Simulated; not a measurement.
# Ba: which structure is lowest, part 3 of 4

2 trial structures of Ba are relaxed, then compared.

DFT PBEsol, scalar-relativistic, plane waves, PAW.

### Step 4. Full relaxation (candidate A)

File input.yaml:

```yaml
crystal:
  lattice:
    - [0.0, 3.499705313, 7.5144417487]
    - [2.2248799089, 0.0, 7.5144417487]
    - [2.2248799089, 3.499705313, 0.0]
  atoms:
    - { symbol: Ba, position: [0.8711556762, 0.8711556762, 0.1288443238] }
    - { symbol: Ba, position: [0.1288443238, 0.1288443238, 0.8711556762] }
basis:
  ecutwfc: 420
kpoints:
  mp_grid: { grid: [16, 16, 16] }
hamiltonian:
  xc: pbesol
scf:
  occupations: { method: gaussian, width: 0.1 }
output:
  forces: true
  stress: true
  eigenvalues: true
relax:
  adjacent_minimum: "off"
  f_tol: 0.01
  max_steps: 80
  cell: { stress_tol: 0.05 }
```

The program printed:

```text
Warning: RAYON_NUM_THREADS=1 ignored (pool sized by the plan → 1); use --threads N
Engine: dft, x86_64-unknown-linux-gnu
Pseudopotentials: kind: paw
Pseudopotential: Ba, paw, valence charge 10, recommended cutoff 420 eV (normal), Ba.paw
Functional definition: PBEsol
  exchange = pbesol_x
  correlation = pbesol_c
Crystal: 2 atoms, lattice volume = 117.021 Å³
Basis set: ecut = 420 eV, 2285 PW (Γ), exchange–correlation on 120×108×60 points (8 copies of the dense FFT grid, shifted against one another)
Bands: 14, of which v1, the nominal top of the filled ones, is band 10 counted from 1 (9 counted from 0)
Symmetry: 8 space group operations
Space group: Fmmm (ITA 69), of the structure as read, at distance tolerance 4.9e-5 Å
k-points: 621 of 4096
Non-local potential: Ba, projectors of the file, l = 0: 3, l = 1: 2, l = 2: 2, l = 3: 2
PAW form: soft (Blöchl's): semilocal exchange-correlation on the pseudo side does not see the compensation charge
PAW frozen core: Ba, regenerated for the run's functional, and the local potential with it (the file was generated under x = pbe(κ = 0.804, μ = 0.2195149727645171), c = pbe(β = 0.06672455060314922))
PAW one-centre angular grid: Ba, 194 points (default); XC on 64 Gauss nodes
Initial density: superposition of atomic densities (neutral atoms: chi_scale 0, normalization atom), corrected by the library's trained network
Initial wavefunctions: pseudopotential atomic-orbital guess
Functional: x = pbesol(κ = 0.804, μ = 0.12345679012345678), c = pbesol(β = 0.046)
SCF iter   1: F=—  HF=-11725.006417 eV  |F-HF|=—  |Δ(HF+E_count)|=         —  Δρ=1.93e-3  dr2=6.68e-3  ethr=1.77e-3  ⟨swp⟩=6.4  Hψ=56850  notcnv=0
preconditioner: auto → Kerker (q_TF=auto, 2.032 Å⁻¹)  [metal: Δε(μ)=0.003 eV  Ē_g=1.735 eV  σ=0.100 eV  W_gap=0.01  n_scr=18 (ndim 8)  ℏωp=6.9 eV  f_vac=0.000  D(μ)=2.66/eV (n_scr^D=18)]
SCF iter   2: F=—  HF=-11725.005960 eV  |F-HF|=—  |Δ(HF+E_count)|=   4.58e-4  Δρ=1.21e-3  dr2=3.09e-3  ethr=3.34e-5  ⟨swp⟩=2.4  Hψ=18178  notcnv=0
SCF iter   3: F=—  HF=-11725.005518 eV  |F-HF|=—  |Δ(HF+E_count)|=   4.42e-4  Δρ=2.37e-4  dr2=1.20e-4  ethr=1.54e-5  ⟨swp⟩=2.4  Hψ=12914  notcnv=0
SCF iter   4: F=—  HF=-11725.005508 eV  |F-HF|=—  |Δ(HF+E_count)|=   9.69e-6  Δρ=1.01e-4  dr2=1.70e-5  ethr=5.99e-7  ⟨swp⟩=2.4  Hψ=14511  notcnv=0
SCF iter   5: F=—  HF=-11725.005458 eV  |F-HF|=—  |Δ(HF+E_count)|=   5.01e-5  Δρ=1.65e-5  dr2=5.10e-7  ethr=8.52e-8  ⟨swp⟩=2.8  Hψ=14863  notcnv=0
SCF iter   6: F=-11725.005458 eV  HF=-11725.005458 eV  |F-HF|=9.11e-9  |Δ(HF+E_count)|=   1.04e-7  Δρ=3.70e-6  dr2=2.35e-8  ethr=5.00e-10  ⟨swp⟩=6.7  Hψ=47759  notcnv=0
SCF 1 converged in 6 iterations: F = -11725.005458 eV  dr2 = 2.35e-8
relax step   1: F+E_penalty+E_count = -11725.00545830 eV  Δ(F+E_penalty+E_count) = +0.000e0 eV  max|allowed force component| = 1.288e-2 eV/Å  Δτ_max = 0.0000 Å  P = -0.118 GPa  Ω = 117.021 Å³  (6 SCF iters, dr2 threshold 1.00e-7 eV, accepted)
Crystal: 2 atoms, lattice volume = 116.600 Å³
Basis set: ecut = 420 eV, 2277 PW (Γ), exchange–correlation on 120×108×60 points (8 copies of the dense FFT grid, shifted against one another)
Initial density: handed on by an earlier stage of this run
Initial wavefunctions: those handed on with the density
iter 1 solved again at ethr=5.70e-7 eV; its pass at ethr=3.10e-3 eV (dr2=1.14e-4 eV) is discarded
SCF iter   1: F=—  HF=-11725.006766 eV  |F-HF|=—  |Δ(HF+E_count)|=         —  Δρ=1.14e-4  dr2=7.30e-5  ethr=5.70e-7  ⟨swp⟩=3.8  Hψ=70866  notcnv=0
preconditioner: auto → Kerker (q_TF=auto, 2.034 Å⁻¹)  [metal: Δε(μ)=0.000 eV  Ē_g=1.731 eV  σ=0.100 eV  W_gap=0.00  n_scr=18 (ndim 8)  ℏωp=6.9 eV  f_vac=0.000  D(μ)=2.73/eV (n_scr^D=18)]
SCF iter   2: F=—  HF=-11725.006761 eV  |F-HF|=—  |Δ(HF+E_count)|=   5.51e-6  Δρ=6.92e-5  dr2=2.76e-5  ethr=3.65e-7  ⟨swp⟩=1.0  Hψ=8694  notcnv=0
SCF iter   3: F=-11725.006758 eV  HF=-11725.006758 eV  |F-HF|=4.53e-8  |Δ(HF+E_count)|=   2.87e-6  Δρ=7.10e-6  dr2=1.12e-7  ethr=1.00e-9  ⟨swp⟩=5.8  Hψ=55515  notcnv=0
SCF 2 converged in 3 iterations: F = -11725.006758 eV  dr2 = 1.12e-7
relax step   2: F+E_penalty+E_count = -11725.00675764 eV  Δ(F+E_penalty+E_count) = -1.299e-3 eV  max|allowed force component| = 3.310e-3 eV/Å  Δτ_max = 0.0015 Å  P = -0.085 GPa  Ω = 116.600 Å³  energy of the carried Pulay correction = +2.660e-6 eV  (3 SCF iters, dr2 threshold 2.00e-7 eV, accepted)
Crystal: 2 atoms, lattice volume = 114.175 Å³
Basis set: ecut = 420 eV, 2205 PW (Γ), exchange–correlation on 120×108×60 points (8 copies of the dense FFT grid, shifted against one another)
iter 1 solved again at ethr=1.67e-4 eV; its pass at ethr=3.10e-3 eV (dr2=3.34e-2 eV) is discarded
SCF iter   1: F=—  HF=-11725.012306 eV  |F-HF|=—  |Δ(HF+E_count)|=         —  Δρ=1.88e-3  dr2=3.36e-2  ethr=1.67e-4  ⟨swp⟩=1.9  Hψ=73797  notcnv=0
preconditioner: auto → Kerker (q_TF=auto, 2.041 Å⁻¹)  [metal: Δε(μ)=0.001 eV  Ē_g=1.757 eV  σ=0.100 eV  W_gap=0.01  n_scr=18 (ndim 8)  ℏωp=7.0 eV  f_vac=0.000  D(μ)=2.60/eV (n_scr^D=18)]
SCF iter   2: F=—  HF=-11725.009079 eV  |F-HF|=—  |Δ(HF+E_count)|=   3.23e-3  Δρ=1.15e-3  dr2=1.38e-2  ethr=1.67e-4  ⟨swp⟩=1.0  Hψ=8694  notcnv=0
SCF iter   3: F=—  HF=-11725.007161 eV  |F-HF|=—  |Δ(HF+E_count)|=   1.92e-3  Δρ=1.46e-4  dr2=1.32e-4  ethr=6.88e-5  ⟨swp⟩=2.0  Hψ=10026  notcnv=0
SCF iter   4: F=—  HF=-11725.007165 eV  |F-HF|=—  |Δ(HF+E_count)|=   4.01e-6  Δρ=7.71e-5  dr2=1.37e-5  ethr=6.58e-7  ⟨swp⟩=2.2  Hψ=14075  notcnv=0
SCF iter   5: F=—  HF=-11725.007163 eV  |F-HF|=—  |Δ(HF+E_count)|=   1.88e-6  Δρ=1.73e-5  dr2=1.09e-6  ethr=6.86e-8  ⟨swp⟩=2.0  Hψ=13539  notcnv=0
SCF iter   6: F=—  HF=-11725.007163 eV  |F-HF|=—  |Δ(HF+E_count)|=   4.13e-8  Δρ=7.50e-6  dr2=3.44e-7  ethr=8.49e-10  ⟨swp⟩=8.0  Hψ=56109  notcnv=0
SCF iter   7: F=-11725.007163 eV  HF=-11725.007163 eV  |F-HF|=4.23e-8  |Δ(HF+E_count)|=   3.45e-8  Δρ=3.56e-6  dr2=5.08e-8  ethr=8.49e-10  ⟨swp⟩=4.8  Hψ=31016  notcnv=0
SCF 3 converged in 7 iterations: F = -11725.007163 eV  dr2 = 5.08e-8
relax step   3: F+E_penalty+E_count = -11725.00716342 eV  Δ(F+E_penalty+E_count) = -4.058e-4 eV  max|allowed force component| = 5.322e-2 eV/Å  Δτ_max = 0.0375 Å  P = +0.021 GPa  Ω = 114.175 Å³  energy of the carried Pulay correction = +1.816e-5 eV  (7 SCF iters, dr2 threshold 1.70e-7 eV, accepted)
Crystal: 2 atoms, lattice volume = 114.903 Å³
Basis set: ecut = 420 eV, 2209 PW (Γ), exchange–correlation on 120×108×60 points (8 copies of the dense FFT grid, shifted against one another)
iter 1 solved again at ethr=1.82e-4 eV; its pass at ethr=3.10e-3 eV (dr2=3.65e-2 eV) is discarded
SCF iter   1: F=—  HF=-11725.014499 eV  |F-HF|=—  |Δ(HF+E_count)|=         —  Δρ=1.85e-3  dr2=3.65e-2  ethr=1.82e-4  ⟨swp⟩=1.0  Hψ=67610  notcnv=0
preconditioner: auto → Kerker (q_TF=auto, 2.039 Å⁻¹)  [metal: Δε(μ)=0.001 eV  Ē_g=1.745 eV  σ=0.100 eV  W_gap=0.01  n_scr=18 (ndim 8)  ℏωp=6.9 eV  f_vac=0.000  D(μ)=2.76/eV (n_scr^D=18)]
SCF iter   2: F=—  HF=-11725.011002 eV  |F-HF|=—  |Δ(HF+E_count)|=   3.50e-3  Δρ=1.09e-3  dr2=1.32e-2  ethr=1.82e-4  ⟨swp⟩=1.0  Hψ=8694  notcnv=0
SCF iter   3: F=—  HF=-11725.008978 eV  |F-HF|=—  |Δ(HF+E_count)|=   2.02e-3  Δρ=1.20e-4  dr2=1.20e-5  ethr=6.62e-5  ⟨swp⟩=2.1  Hψ=11389  notcnv=0
SCF iter   4: F=—  HF=-11725.008885 eV  |F-HF|=—  |Δ(HF+E_count)|=   9.30e-5  Δρ=4.78e-5  dr2=3.30e-6  ethr=6.00e-8  ⟨swp⟩=3.2  Hψ=18406  notcnv=0
SCF iter   5: F=—  HF=-11725.008886 eV  |F-HF|=—  |Δ(HF+E_count)|=   1.07e-6  Δρ=2.33e-5  dr2=9.18e-7  ethr=1.65e-8  ⟨swp⟩=1.5  Hψ=10039  notcnv=0
SCF iter   6: F=-11725.008886 eV  HF=-11725.008886 eV  |F-HF|=6.20e-10  |Δ(HF+E_count)|=   1.68e-7  Δρ=6.19e-6  dr2=7.27e-8  ethr=8.85e-10  ⟨swp⟩=5.7  Hψ=55443  notcnv=0
SCF 4 converged in 6 iterations: F = -11725.008886 eV  dr2 = 7.27e-8
relax step   4: F+E_penalty+E_count = -11725.00888605 eV  Δ(F+E_penalty+E_count) = -1.723e-3 eV  max|allowed force component| = 2.321e-2 eV/Å  Δτ_max = 0.0373 Å  P = +0.039 GPa  Ω = 114.903 Å³  energy of the carried Pulay correction = +1.347e-5 eV  (6 SCF iters, dr2 threshold 1.77e-7 eV, accepted)
Crystal: 2 atoms, lattice volume = 115.451 Å³
Basis set: ecut = 420 eV, 2237 PW (Γ), exchange–correlation on 120×108×60 points (8 copies of the dense FFT grid, shifted against one another)
iter 1 solved again at ethr=7.74e-6 eV; its pass at ethr=3.10e-3 eV (dr2=1.55e-3 eV) is discarded
SCF iter   1: F=—  HF=-11725.009415 eV  |F-HF|=—  |Δ(HF+E_count)|=         —  Δρ=3.84e-4  dr2=1.59e-3  ethr=7.74e-6  ⟨swp⟩=2.2  Hψ=60526  notcnv=0
preconditioner: auto → Kerker (q_TF=auto, 2.037 Å⁻¹)  [metal: Δε(μ)=0.005 eV  Ē_g=1.742 eV  σ=0.100 eV  W_gap=0.03  n_scr=18 (ndim 8)  ℏωp=6.9 eV  f_vac=0.000  D(μ)=2.70/eV (n_scr^D=18)]
SCF iter   2: F=—  HF=-11725.009266 eV  |F-HF|=—  |Δ(HF+E_count)|=   1.49e-4  Δρ=2.31e-4  dr2=6.01e-4  ethr=7.74e-6  ⟨swp⟩=1.0  Hψ=8694  notcnv=0
SCF iter   3: F=—  HF=-11725.009177 eV  |F-HF|=—  |Δ(HF+E_count)|=   8.91e-5  Δρ=1.95e-5  dr2=5.75e-7  ethr=3.00e-6  ⟨swp⟩=1.9  Hψ=9694  notcnv=0
SCF iter   4: F=—  HF=-11725.009128 eV  |F-HF|=—  |Δ(HF+E_count)|=   4.91e-5  Δρ=7.89e-6  dr2=1.14e-7  ethr=1.68e-10  ⟨swp⟩=9.0  Hψ=63830  notcnv=0
SCF iter   5: F=—  HF=-11725.009128 eV  |F-HF|=—  |Δ(HF+E_count)|=   1.52e-8  Δρ=2.28e-6  dr2=3.80e-8  ethr=1.68e-10  ⟨swp⟩=5.0  Hψ=35097  notcnv=0
SCF iter   6: F=-11725.009128 eV  HF=-11725.009128 eV  |F-HF|=3.41e-9  |Δ(HF+E_count)|=   3.17e-9  Δρ=8.41e-7  dr2=4.83e-9  ethr=1.68e-10  ⟨swp⟩=4.1  Hψ=30174  notcnv=0
SCF 5 converged in 6 iterations: F = -11725.009128 eV  dr2 = 4.83e-9
relax step   5: F+E_penalty+E_count = -11725.00912798 eV  Δ(F+E_penalty+E_count) = -2.419e-4 eV  max|allowed force component| = 1.240e-3 eV/Å  Δτ_max = 0.0078 Å  P = -0.017 GPa  Ω = 115.451 Å³  energy of the carried Pulay correction = +9.967e-6 eV  (6 SCF iters, dr2 threshold 3.37e-8 eV, accepted)
Initial wavefunctions: pseudopotential atomic-orbital guess (no wavefunctions were taken with the density)
iter 1 solved again at ethr=5.92e-7 eV; its pass at ethr=3.10e-3 eV (dr2=1.18e-4 eV) is discarded
SCF iter   1: F=—  HF=-11725.009172 eV  |F-HF|=—  |Δ(HF+E_count)|=         —  Δρ=4.31e-6  dr2=6.34e-9  ethr=5.92e-7  ⟨swp⟩=3.4  Hψ=84306  notcnv=0
eigensolver tolerance schedule: the retry pair's looser diagonalisation over-reported the residual by 18696.33 of it (diagonalisation noise at an unbounded share of the residual, at the tolerance the schedule requests for it); recorded, not acted on — ethr = c·dr2/N_el stays at c = 1.0e-1
preconditioner: auto → Kerker (q_TF=auto, 2.037 Å⁻¹)  [metal: Δε(μ)=0.002 eV  Ē_g=1.741 eV  σ=0.100 eV  W_gap=0.01  n_scr=18 (ndim 8)  ℏωp=6.9 eV  f_vac=0.000  D(μ)=2.70/eV (n_scr^D=18)]
SCF iter   2: F=—  HF=-11725.009122 eV  |F-HF|=—  |Δ(HF+E_count)|=   5.07e-5  Δρ=2.26e-6  dr2=2.32e-9  ethr=3.17e-11  ⟨swp⟩=3.1  Hψ=20000  notcnv=0
SCF iter   3: F=—  HF=-11725.009122 eV  |F-HF|=—  |Δ(HF+E_count)|=  7.57e-10  Δρ=2.47e-7  dr2=1.03e-10  ethr=1.16e-11  ⟨swp⟩=2.7  Hψ=14057  notcnv=0
SCF iter   4: F=—  HF=-11725.009122 eV  |F-HF|=—  |Δ(HF+E_count)|=  5.46e-12  Δρ=1.48e-7  dr2=3.01e-11  ethr=1.00e-12  ⟨swp⟩=6.5  Hψ=46865  notcnv=0
SCF iter   5: F=-11725.009122 eV  HF=-11725.009122 eV  |F-HF|=3.64e-12  |Δ(HF+E_count)|=  9.09e-12  Δρ=2.55e-8  dr2=8.43e-13  ethr=1.00e-12  ⟨swp⟩=5.6  Hψ=37066  notcnv=0
SCF 6 converged in 5 iterations: F = -11725.009122 eV  dr2 = 8.43e-13
relax step   6: F+E_penalty+E_count = -11725.00912164 eV  Δ(F+E_penalty+E_count) = +6.348e-6 eV  max|allowed force component| = 1.190e-3 eV/Å  Δτ_max = 0.0000 Å  P = -0.017 GPa  Ω = 115.451 Å³  stress off target by 2.54e-2 GPa  SCF on the basis re-selected at this cell (its energy is not comparable with the rows above)  (5 SCF iters)
basis re-selected at this cell: Δ(F+E_penalty+E_count) = +6.348e-6 eV, ΔP = -0.000 GPa vs the last step (what re-selecting the basis moved, of the pressure what is left beyond the Pulay correction that the steps carried, after the strain that the cell walked since its last selection, with what the two solves' SCF thresholds leave and, on support functions, any second-order correction that the steps lacked; it is no measure of the basis error at this ecutwfc). This SCF's stress stands 2.54e-2 GPa from its target on what of the cell is left free (relax.cell.stress_tol is 5.00e-2 GPa) and its largest allowed force component is 1.19e-3 eV/Å (relax.f_tol is 1.00e-2 eV/Å): within both
SCF converged after 5 iterations
Free energy (F): -11725.009122 eV
Harris-Foulkes:  -11725.009122 eV  (|F-HF|=3.64e-12)
Internal energy: -11724.995606 eV  (E = F + TS)
E sigma→0 (E₀):  -11725.002364 eV
Entropy (-TS):   -0.013516 eV (-6.758 meV/atom)
Fermi energy:    6.369765 eV
--- Per-component energies (eV) ---
  E_band       = -157.296617
  E_kinetic    = 334.118581
  E_local      = -722.914341  (includes V_loc(G=0)·N_el)
  E_nonlocal   = 117.142840
  E_hartree    = 227.888760
  E_xc         = -330.783971
  E_vxc        = -267.421776  (∫ρ·V_xc dr)
  E_paw        = -10281.048243  (= ΣΔE_a)
  E_vpaw       = -73.999437  (= ΣTr[D̂ρ^β])
  E_aug_tail   = -0.000004  (compensation charges beyond the density's cutoff)
  E_ewald      = -1069.702094
  E_core_change = 0.302866  (= ΣΔE_core)
  E_smearing   = -0.013516  (= −TS)
  E_closure    = 0.000000  (closes the sum)
  Σ components = -11725.009122   (vs F -11725.009122, Δ=0.00e0)
--- Forces (eV/Å), atoms counted from 1 ---
  atom   1  Ba    -0.00000000    -0.00000000     0.00119024
  atom   2  Ba     0.00000000     0.00000000    -0.00119024
  max |Σ_I F_I| component: 2.17e-19 eV/Å
--- Stress (GPa, compression-positive) ---
       -0.007209       0.000000      -0.000000
        0.000000      -0.025426       0.000000
       -0.000000       0.000000      -0.018197
  P = ⅓ Tr σ = -0.0169 GPa (-0.169 kbar)
--- Band table (eV; the first three rows and the last of 621) ---
  k-point 0: bands = ["-22.4244", "-22.3566", "-7.9765", "-7.2974", "-7.2761", "-7.2683", "-7.2247", "-7.2117", "3.6366", "5.4966", "7.0711", "7.4102", "8.1260", "8.2329"]
  k-point 1: bands = ["-22.4220", "-22.3551", "-7.9690", "-7.3184", "-7.2974", "-7.2749", "-7.2238", "-7.2223", "3.7127", "5.5735", "7.0864", "7.3361", "8.0583", "8.1730"]
  k-point 2: bands = ["-22.4152", "-22.3508", "-7.9473", "-7.3829", "-7.3599", "-7.2881", "-7.2462", "-7.2239", "3.9318", "5.7869", "7.0261", "7.2466", "7.8451", "8.0196"]
  k-point 620: bands = ["-22.3972", "-22.3843", "-7.6897", "-7.5468", "-7.3410", "-7.2552", "-7.2314", "-7.2251", "4.4976", "4.5458", "6.8868", "7.8542", "7.8705", "8.5995"]
--- Relaxed structure (5 steps of the walk, 5 accepted, 1 SCFs on fresh bases) ---
  F+E_penalty+E_count = -11725.00912164 eV   max|allowed force component| = 1.190e-3 eV/Å   (the final SCF, on the basis selected at the relaxed cell)
  cell:  # Å, volume = 115.4507 Å³
    - [0.0, 3.5483650427449085, 7.4961973557038695]
    - [2.1701881468590427, 0.0, 7.4961973557038695]
    - [2.1701881468590427, 3.5483650427449085, 0.0]
  atoms:
    - { symbol: Ba, position: [0.8715902320354001, 0.8715902320353999, 0.12840976796460002] }
    - { symbol: Ba, position: [0.1284097679646003, 0.12840976796460007, 0.8715902320353999] }
```

Run time: 4.2 min. Hardware: 1 thread of an x86-64 CPU, shared host; peak memory 1.3 GiB.

The steps of the relaxation:

| step | energy from step 1 (eV/cell) | largest force component (eV/Å) | pressure (GPa) | volume (Å³) |
| --- | --- | --- | --- | --- |
| 1 | 0.0000 | 0.0129 | -0.12 | 117.02 |
| 2 | -0.0013 | 0.0033 | -0.08 | 116.60 |
| 3 | -0.0017 | 0.0532 | 0.02 | 114.17 |
| 4 | -0.0034 | 0.0232 | 0.04 | 114.90 |
| 5 | -0.0037 | 0.0012 | -0.02 | 115.45 |
| 6 | -0.0037 | 0.0012 | -0.02 | 115.45 |

Step 1 is the start. Step 6 repeats the geometry before it on a plane-wave basis chosen anew for that cell, so its energy need not be comparable with the rows above.

Lengths and angles in the start's conventional setting:

|  | before | after | change |
| --- | --- | --- | --- |
| a (Å) | 4.450 | 4.340 | -2.5 % |
| b (Å) | 6.999 | 7.097 | +1.4 % |
| c (Å) | 15.029 | 14.992 | -0.2 % |
| volume (Å³/atom) | 58.51 | 57.73 | -1.3 % |
| shortest distance (Å) | 3.873 | 3.850 | -0.6 % |
| space group (0.01 Å) | Fmmm | Fmmm | same |

Forces and stress were held to the start's 8 operations: a distortion of lower symmetry was not tested.

### Step 5. Candidate B: dhcp type (P6_3/mmc, No. 194)

The structure is hexagonal, space group P6_3/mmc (No. 194). Conventional cell: a = 4.635 Å, b = 4.635 Å, c = 14.950 Å, α = 90.00°, β = 90.00°, γ = 120.00°.

```cif
data_structure
_symmetry_space_group_name_H-M 'P 1'
_symmetry_Int_Tables_number 1
_cell_length_a 4.6353
_cell_length_b 4.6353
_cell_length_c 14.9499
_cell_angle_alpha 90.000
_cell_angle_beta 90.000
_cell_angle_gamma 120.000
_cell_volume 278.18
loop_
_atom_site_label
_atom_site_type_symbol
_atom_site_fract_x
_atom_site_fract_y
_atom_site_fract_z
_atom_site_occupancy
Ba1 Ba 0.00000 0.00000 0.00000 1
Ba2 Ba 0.00000 0.00000 0.50000 1
Ba3 Ba 0.33333 0.66667 0.75000 1
Ba4 Ba 0.66667 0.33333 0.25000 1
```

### Step 6. Quick check of gap, pressure and forces (candidate B)

File input.yaml:

```yaml
crystal:
  lattice:
    - [4.6353335273, 0.0, 0.0]
    - [-2.3176667636, 4.0143165897, 0.0]
    - [0.0, 0.0, 14.9498655146]
  atoms:
    - { symbol: Ba, position: [0.0, 0.0, 0.0] }
    - { symbol: Ba, position: [0.0, 0.0, 0.5] }
    - { symbol: Ba, position: [0.3333333333, 0.6666666667, 0.75] }
    - { symbol: Ba, position: [0.6666666667, 0.3333333333, 0.25] }
basis:
  ecutwfc: 420
kpoints:
  mp_grid: { grid: [6, 6, 2] }
hamiltonian:
  xc: pbesol
scf:
  occupations: { method: gaussian, width: 0.1 }
  lower_state_search: "off"
output:
  forces: true
  stress: true
  eigenvalues: true
```

The program printed (excerpt; [...] marks lines left out):

```text
[...]
SCF converged after 6 iterations
Free energy (F): -23450.177407 eV
[...]
E sigma→0 (E₀):  -23450.150752 eV
Entropy (-TS):   -0.053309 eV (-13.327 meV/atom)
Fermi energy:    5.109879 eV
[...]
--- Forces (eV/Å), atoms counted from 1 ---
  atom   1  Ba     0.00000000    -0.00000000    -0.00000000
  atom   2  Ba     0.00000000     0.00000000     0.00000000
  atom   3  Ba    -0.00000000    -0.00000000     0.00000000
  atom   4  Ba     0.00000000     0.00000000    -0.00000000
[...]
--- Stress (GPa, compression-positive) ---
       -1.204746      -0.000000       0.000000
       -0.000000      -1.204746       0.000000
        0.000000       0.000000      -1.114262
  P = ⅓ Tr σ = -1.1746 GPa (-11.746 kbar)
--- Band table (eV; the first three rows and the last of 14) ---
[... band rows left out ...]
[...]
```

It took 5.2 s on 1 thread of an x86-64 CPU, shared host; peak memory 0.59 GiB.

Read-out: pressure -1.2 GPa, largest force 0.00 eV/Å, gap on this mesh none (metal). The gap decides the next run's mesh: 12×12×4 points.

(Continued in part 4 of 4.)
